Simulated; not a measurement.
# 216-atom supercell of rutile SiO2, part 3 of 3

PAW. The steps go on from the part before.

## (4) r²SCAN single point

Contents of in.yaml:

```yaml
crystal:
  lattice:
    - [12.583040, 0.000000, 0.000000]
    - [0.000000, 12.583040, 0.000000]
    - [0.000000, 0.000000, 10.714191]
  atoms:
    - { symbol: Si, position: [0.000000, 0.000000, 0.000000] }
    - { symbol: Si, position: [0.000000, 0.000000, 0.250000] }
    - { symbol: Si, position: [0.000000, 0.000000, 0.500000] }
    - { symbol: Si, position: [0.000000, 0.000000, 0.750000] }
    - { symbol: Si, position: [0.000000, 0.333333, 0.000000] }
    - { symbol: Si, position: [0.000000, 0.333333, 0.250000] }
    - { symbol: Si, position: [0.000000, 0.333333, 0.500000] }
    - { symbol: Si, position: [0.000000, 0.333333, 0.750000] }
    - { symbol: Si, position: [0.000000, 0.666667, 0.000000] }
    - { symbol: Si, position: [0.000000, 0.666667, 0.250000] }
    - { symbol: Si, position: [0.000000, 0.666667, 0.500000] }
    - { symbol: Si, position: [0.000000, 0.666667, 0.750000] }
    - { symbol: Si, position: [0.333333, 0.000000, 0.000000] }
    - { symbol: Si, position: [0.333333, 0.000000, 0.250000] }
    - { symbol: Si, position: [0.333333, 0.000000, 0.500000] }
    - { symbol: Si, position: [0.333333, 0.000000, 0.750000] }
    - { symbol: Si, position: [0.333333, 0.333333, 0.000000] }
    - { symbol: Si, position: [0.333333, 0.333333, 0.250000] }
    - { symbol: Si, position: [0.333333, 0.333333, 0.500000] }
    - { symbol: Si, position: [0.333333, 0.333333, 0.750000] }
    - { symbol: Si, position: [0.333333, 0.666667, 0.000000] }
    - { symbol: Si, position: [0.333333, 0.666667, 0.250000] }
    - { symbol: Si, position: [0.333333, 0.666667, 0.500000] }
    - { symbol: Si, position: [0.333333, 0.666667, 0.750000] }
    - { symbol: Si, position: [0.666667, 0.000000, 0.000000] }
    - { symbol: Si, position: [0.666667, 0.000000, 0.250000] }
    - { symbol: Si, position: [0.666667, 0.000000, 0.500000] }
    - { symbol: Si, position: [0.666667, 0.000000, 0.750000] }
    - { symbol: Si, position: [0.666667, 0.333333, 0.000000] }
    - { symbol: Si, position: [0.666667, 0.333333, 0.250000] }
    - { symbol: Si, position: [0.666667, 0.333333, 0.500000] }
    - { symbol: Si, position: [0.666667, 0.333333, 0.750000] }
    - { symbol: Si, position: [0.666667, 0.666667, 0.000000] }
    - { symbol: Si, position: [0.666667, 0.666667, 0.250000] }
    - { symbol: Si, position: [0.666667, 0.666667, 0.500000] }
    - { symbol: Si, position: [0.666667, 0.666667, 0.750000] }
    - { symbol: Si, position: [0.166667, 0.166667, 0.125000] }
    - { symbol: Si, position: [0.166667, 0.166667, 0.375000] }
    - { symbol: Si, position: [0.166667, 0.166667, 0.625000] }
    - { symbol: Si, position: [0.166667, 0.166667, 0.875000] }
    - { symbol: Si, position: [0.166667, 0.500000, 0.125000] }
    - { symbol: Si, position: [0.166667, 0.500000, 0.375000] }
    - { symbol: Si, position: [0.166667, 0.500000, 0.625000] }
    - { symbol: Si, position: [0.166667, 0.500000, 0.875000] }
    - { symbol: Si, position: [0.166667, 0.833333, 0.125000] }
    - { symbol: Si, position: [0.166667, 0.833333, 0.375000] }
    - { symbol: Si, position: [0.166667, 0.833333, 0.625000] }
    - { symbol: Si, position: [0.166667, 0.833333, 0.875000] }
    - { symbol: Si, position: [0.500000, 0.166667, 0.125000] }
    - { symbol: Si, position: [0.500000, 0.166667, 0.375000] }
    - { symbol: Si, position: [0.500000, 0.166667, 0.625000] }
    - { symbol: Si, position: [0.500000, 0.166667, 0.875000] }
    - { symbol: Si, position: [0.500000, 0.500000, 0.125000] }
    - { symbol: Si, position: [0.500000, 0.500000, 0.375000] }
    - { symbol: Si, position: [0.500000, 0.500000, 0.625000] }
    - { symbol: Si, position: [0.500000, 0.500000, 0.875000] }
    - { symbol: Si, position: [0.500000, 0.833333, 0.125000] }
    - { symbol: Si, position: [0.500000, 0.833333, 0.375000] }
    - { symbol: Si, position: [0.500000, 0.833333, 0.625000] }
    - { symbol: Si, position: [0.500000, 0.833333, 0.875000] }
    - { symbol: Si, position: [0.833333, 0.166667, 0.125000] }
    - { symbol: Si, position: [0.833333, 0.166667, 0.375000] }
    - { symbol: Si, position: [0.833333, 0.166667, 0.625000] }
    - { symbol: Si, position: [0.833333, 0.166667, 0.875000] }
    - { symbol: Si, position: [0.833333, 0.500000, 0.125000] }
    - { symbol: Si, position: [0.833333, 0.500000, 0.375000] }
    - { symbol: Si, position: [0.833333, 0.500000, 0.625000] }
    - { symbol: Si, position: [0.833333, 0.500000, 0.875000] }
    - { symbol: Si, position: [0.833333, 0.833333, 0.125000] }
    - { symbol: Si, position: [0.833333, 0.833333, 0.375000] }
    - { symbol: Si, position: [0.833333, 0.833333, 0.625000] }
    - { symbol: Si, position: [0.833333, 0.833333, 0.875000] }
    - { symbol: O, position: [0.102013, 0.102013, 0.000000] }
    - { symbol: O, position: [0.102013, 0.102013, 0.250000] }
    - { symbol: O, position: [0.102013, 0.102013, 0.500000] }
    - { symbol: O, position: [0.102013, 0.102013, 0.750000] }
    - { symbol: O, position: [0.102013, 0.435346, 0.000000] }
    - { symbol: O, position: [0.102013, 0.435346, 0.250000] }
    - { symbol: O, position: [0.102013, 0.435346, 0.500000] }
    - { symbol: O, position: [0.102013, 0.435346, 0.750000] }
    - { symbol: O, position: [0.102013, 0.768679, 0.000000] }
    - { symbol: O, position: [0.102013, 0.768679, 0.250000] }
    - { symbol: O, position: [0.102013, 0.768679, 0.500000] }
    - { symbol: O, position: [0.102013, 0.768679, 0.750000] }
    - { symbol: O, position: [0.435346, 0.102013, 0.000000] }
    - { symbol: O, position: [0.435346, 0.102013, 0.250000] }
    - { symbol: O, position: [0.435346, 0.102013, 0.500000] }
    - { symbol: O, position: [0.435346, 0.102013, 0.750000] }
    - { symbol: O, position: [0.435346, 0.435346, 0.000000] }
    - { symbol: O, position: [0.435346, 0.435346, 0.250000] }
    - { symbol: O, position: [0.435346, 0.435346, 0.500000] }
    - { symbol: O, position: [0.435346, 0.435346, 0.750000] }
    - { symbol: O, position: [0.435346, 0.768679, 0.000000] }
    - { symbol: O, position: [0.435346, 0.768679, 0.250000] }
    - { symbol: O, position: [0.435346, 0.768679, 0.500000] }
    - { symbol: O, position: [0.435346, 0.768679, 0.750000] }
    - { symbol: O, position: [0.768679, 0.102013, 0.000000] }
    - { symbol: O, position: [0.768679, 0.102013, 0.250000] }
    - { symbol: O, position: [0.768679, 0.102013, 0.500000] }
    - { symbol: O, position: [0.768679, 0.102013, 0.750000] }
    - { symbol: O, position: [0.768679, 0.435346, 0.000000] }
    - { symbol: O, position: [0.768679, 0.435346, 0.250000] }
    - { symbol: O, position: [0.768679, 0.435346, 0.500000] }
    - { symbol: O, position: [0.768679, 0.435346, 0.750000] }
    - { symbol: O, position: [0.768679, 0.768679, 0.000000] }
    - { symbol: O, position: [0.768679, 0.768679, 0.250000] }
    - { symbol: O, position: [0.768679, 0.768679, 0.500000] }
    - { symbol: O, position: [0.768679, 0.768679, 0.750000] }
    - { symbol: O, position: [0.231320, 0.231320, 0.000000] }
    - { symbol: O, position: [0.231320, 0.231320, 0.250000] }
    - { symbol: O, position: [0.231320, 0.231320, 0.500000] }
    - { symbol: O, position: [0.231320, 0.231320, 0.750000] }
    - { symbol: O, position: [0.231320, 0.564654, 0.000000] }
    - { symbol: O, position: [0.231320, 0.564654, 0.250000] }
    - { symbol: O, position: [0.231320, 0.564654, 0.500000] }
    - { symbol: O, position: [0.231320, 0.564654, 0.750000] }
    - { symbol: O, position: [0.231320, 0.897987, 0.000000] }
    - { symbol: O, position: [0.231320, 0.897987, 0.250000] }
    - { symbol: O, position: [0.231320, 0.897987, 0.500000] }
    - { symbol: O, position: [0.231320, 0.897987, 0.750000] }
    - { symbol: O, position: [0.564654, 0.231320, 0.000000] }
    - { symbol: O, position: [0.564654, 0.231320, 0.250000] }
    - { symbol: O, position: [0.564654, 0.231320, 0.500000] }
    - { symbol: O, position: [0.564654, 0.231320, 0.750000] }
    - { symbol: O, position: [0.564654, 0.564654, 0.000000] }
    - { symbol: O, position: [0.564654, 0.564654, 0.250000] }
    - { symbol: O, position: [0.564654, 0.564654, 0.500000] }
    - { symbol: O, position: [0.564654, 0.564654, 0.750000] }
    - { symbol: O, position: [0.564654, 0.897987, 0.000000] }
    - { symbol: O, position: [0.564654, 0.897987, 0.250000] }
    - { symbol: O, position: [0.564654, 0.897987, 0.500000] }
    - { symbol: O, position: [0.564654, 0.897987, 0.750000] }
    - { symbol: O, position: [0.897987, 0.231320, 0.000000] }
    - { symbol: O, position: [0.897987, 0.231320, 0.250000] }
    - { symbol: O, position: [0.897987, 0.231320, 0.500000] }
    - { symbol: O, position: [0.897987, 0.231320, 0.750000] }
    - { symbol: O, position: [0.897987, 0.564654, 0.000000] }
    - { symbol: O, position: [0.897987, 0.564654, 0.250000] }
    - { symbol: O, position: [0.897987, 0.564654, 0.500000] }
    - { symbol: O, position: [0.897987, 0.564654, 0.750000] }
    - { symbol: O, position: [0.897987, 0.897987, 0.000000] }
    - { symbol: O, position: [0.897987, 0.897987, 0.250000] }
    - { symbol: O, position: [0.897987, 0.897987, 0.500000] }
    - { symbol: O, position: [0.897987, 0.897987, 0.750000] }
    - { symbol: O, position: [0.064654, 0.268679, 0.125000] }
    - { symbol: O, position: [0.064654, 0.268679, 0.375000] }
    - { symbol: O, position: [0.064654, 0.268679, 0.625000] }
    - { symbol: O, position: [0.064654, 0.268679, 0.875000] }
    - { symbol: O, position: [0.064654, 0.602013, 0.125000] }
    - { symbol: O, position: [0.064654, 0.602013, 0.375000] }
    - { symbol: O, position: [0.064654, 0.602013, 0.625000] }
    - { symbol: O, position: [0.064654, 0.602013, 0.875000] }
    - { symbol: O, position: [0.064654, 0.935346, 0.125000] }
    - { symbol: O, position: [0.064654, 0.935346, 0.375000] }
    - { symbol: O, position: [0.064654, 0.935346, 0.625000] }
    - { symbol: O, position: [0.064654, 0.935346, 0.875000] }
    - { symbol: O, position: [0.397987, 0.268679, 0.125000] }
    - { symbol: O, position: [0.397987, 0.268679, 0.375000] }
    - { symbol: O, position: [0.397987, 0.268679, 0.625000] }
    - { symbol: O, position: [0.397987, 0.268679, 0.875000] }
    - { symbol: O, position: [0.397987, 0.602013, 0.125000] }
    - { symbol: O, position: [0.397987, 0.602013, 0.375000] }
    - { symbol: O, position: [0.397987, 0.602013, 0.625000] }
    - { symbol: O, position: [0.397987, 0.602013, 0.875000] }
    - { symbol: O, position: [0.397987, 0.935346, 0.125000] }
    - { symbol: O, position: [0.397987, 0.935346, 0.375000] }
    - { symbol: O, position: [0.397987, 0.935346, 0.625000] }
    - { symbol: O, position: [0.397987, 0.935346, 0.875000] }
    - { symbol: O, position: [0.731320, 0.268679, 0.125000] }
    - { symbol: O, position: [0.731320, 0.268679, 0.375000] }
    - { symbol: O, position: [0.731320, 0.268679, 0.625000] }
    - { symbol: O, position: [0.731320, 0.268679, 0.875000] }
    - { symbol: O, position: [0.731320, 0.602013, 0.125000] }
    - { symbol: O, position: [0.731320, 0.602013, 0.375000] }
    - { symbol: O, position: [0.731320, 0.602013, 0.625000] }
    - { symbol: O, position: [0.731320, 0.602013, 0.875000] }
    - { symbol: O, position: [0.731320, 0.935346, 0.125000] }
    - { symbol: O, position: [0.731320, 0.935346, 0.375000] }
    - { symbol: O, position: [0.731320, 0.935346, 0.625000] }
    - { symbol: O, position: [0.731320, 0.935346, 0.875000] }
    - { symbol: O, position: [0.268679, 0.064654, 0.125000] }
    - { symbol: O, position: [0.268679, 0.064654, 0.375000] }
    - { symbol: O, position: [0.268679, 0.064654, 0.625000] }
    - { symbol: O, position: [0.268679, 0.064654, 0.875000] }
    - { symbol: O, position: [0.268679, 0.397987, 0.125000] }
    - { symbol: O, position: [0.268679, 0.397987, 0.375000] }
    - { symbol: O, position: [0.268679, 0.397987, 0.625000] }
    - { symbol: O, position: [0.268679, 0.397987, 0.875000] }
    - { symbol: O, position: [0.268679, 0.731320, 0.125000] }
    - { symbol: O, position: [0.268679, 0.731320, 0.375000] }
    - { symbol: O, position: [0.268679, 0.731320, 0.625000] }
    - { symbol: O, position: [0.268679, 0.731320, 0.875000] }
    - { symbol: O, position: [0.602013, 0.064654, 0.125000] }
    - { symbol: O, position: [0.602013, 0.064654, 0.375000] }
    - { symbol: O, position: [0.602013, 0.064654, 0.625000] }
    - { symbol: O, position: [0.602013, 0.064654, 0.875000] }
    - { symbol: O, position: [0.602013, 0.397987, 0.125000] }
    - { symbol: O, position: [0.602013, 0.397987, 0.375000] }
    - { symbol: O, position: [0.602013, 0.397987, 0.625000] }
    - { symbol: O, position: [0.602013, 0.397987, 0.875000] }
    - { symbol: O, position: [0.602013, 0.731320, 0.125000] }
    - { symbol: O, position: [0.602013, 0.731320, 0.375000] }
    - { symbol: O, position: [0.602013, 0.731320, 0.625000] }
    - { symbol: O, position: [0.602013, 0.731320, 0.875000] }
    - { symbol: O, position: [0.935346, 0.064654, 0.125000] }
    - { symbol: O, position: [0.935346, 0.064654, 0.375000] }
    - { symbol: O, position: [0.935346, 0.064654, 0.625000] }
    - { symbol: O, position: [0.935346, 0.064654, 0.875000] }
    - { symbol: O, position: [0.935346, 0.397987, 0.125000] }
    - { symbol: O, position: [0.935346, 0.397987, 0.375000] }
    - { symbol: O, position: [0.935346, 0.397987, 0.625000] }
    - { symbol: O, position: [0.935346, 0.397987, 0.875000] }
    - { symbol: O, position: [0.935346, 0.731320, 0.125000] }
    - { symbol: O, position: [0.935346, 0.731320, 0.375000] }
    - { symbol: O, position: [0.935346, 0.731320, 0.625000] }
    - { symbol: O, position: [0.935346, 0.731320, 0.875000] }
kpoints:
  mp_grid: { grid: [1, 1, 1] }
hamiltonian:
  xc: r2scan
scf:
  occupations: { method: fermi_dirac, width: 0.01 }
output:
  forces: true
  eigenvalues: true
  populations: true
  eigenstates: { kpoints: [[0, 0, 0]], e_range: [-6.0, 6.0], localisation: true }
```

From the report of the run (the log itself wasn't saved):

```
                   item             value
            plane waves             42999
               k points                 1
                  bands               792
              electrons              1152
         SCF iterations                 7
       free energy (eV)      -128135.5208
E at zero smearing (eV)      -128135.5208
      Fermi energy (eV)            13.172
   largest force (eV/Å)  0.057 on atom 73
```

It took 9 s on 1 × data-centre GPU with 8 threads, shared host; peak host memory 4.3 GiB.

Top filled level 9.995 eV, lowest empty level 16.349 eV: 6.35 eV apart at the Γ point alone.

The states next to the gap (eigenstates.tsv), from the top filled level:

```
level (eV)  spin  filling  atoms sharing it  main element  its share  largest atom
      0.00  both     2.00             147.4             O       0.99             –
      6.35  both     0.00             199.2             O       0.53             –
```

## (5) What came out

This closing draws on all 3 parts.

```
 level           time  top filled to lowest empty (eV)  energy (eV/atom)  pressure (GPa)
PBEsol    7.4 s (GPU)                             5.35         -582.1341            0.00
 HSE06  3.4 min (GPU)                             7.50         -591.3022               -
r²SCAN      9 s (GPU)                             6.35         -593.2200               -
```

**Reading.** At the same k points, PBEsol gives a spacing 2.15 eV smaller and r²SCAN gives a spacing 1.15 eV smaller than the 7.50 eV of HSE06. The HSE06 single point took about 27 times as long as the PBEsol one on the same kind of device. With one k point the spacing samples only the states that fold onto it, so it can exceed the gap over the zone.
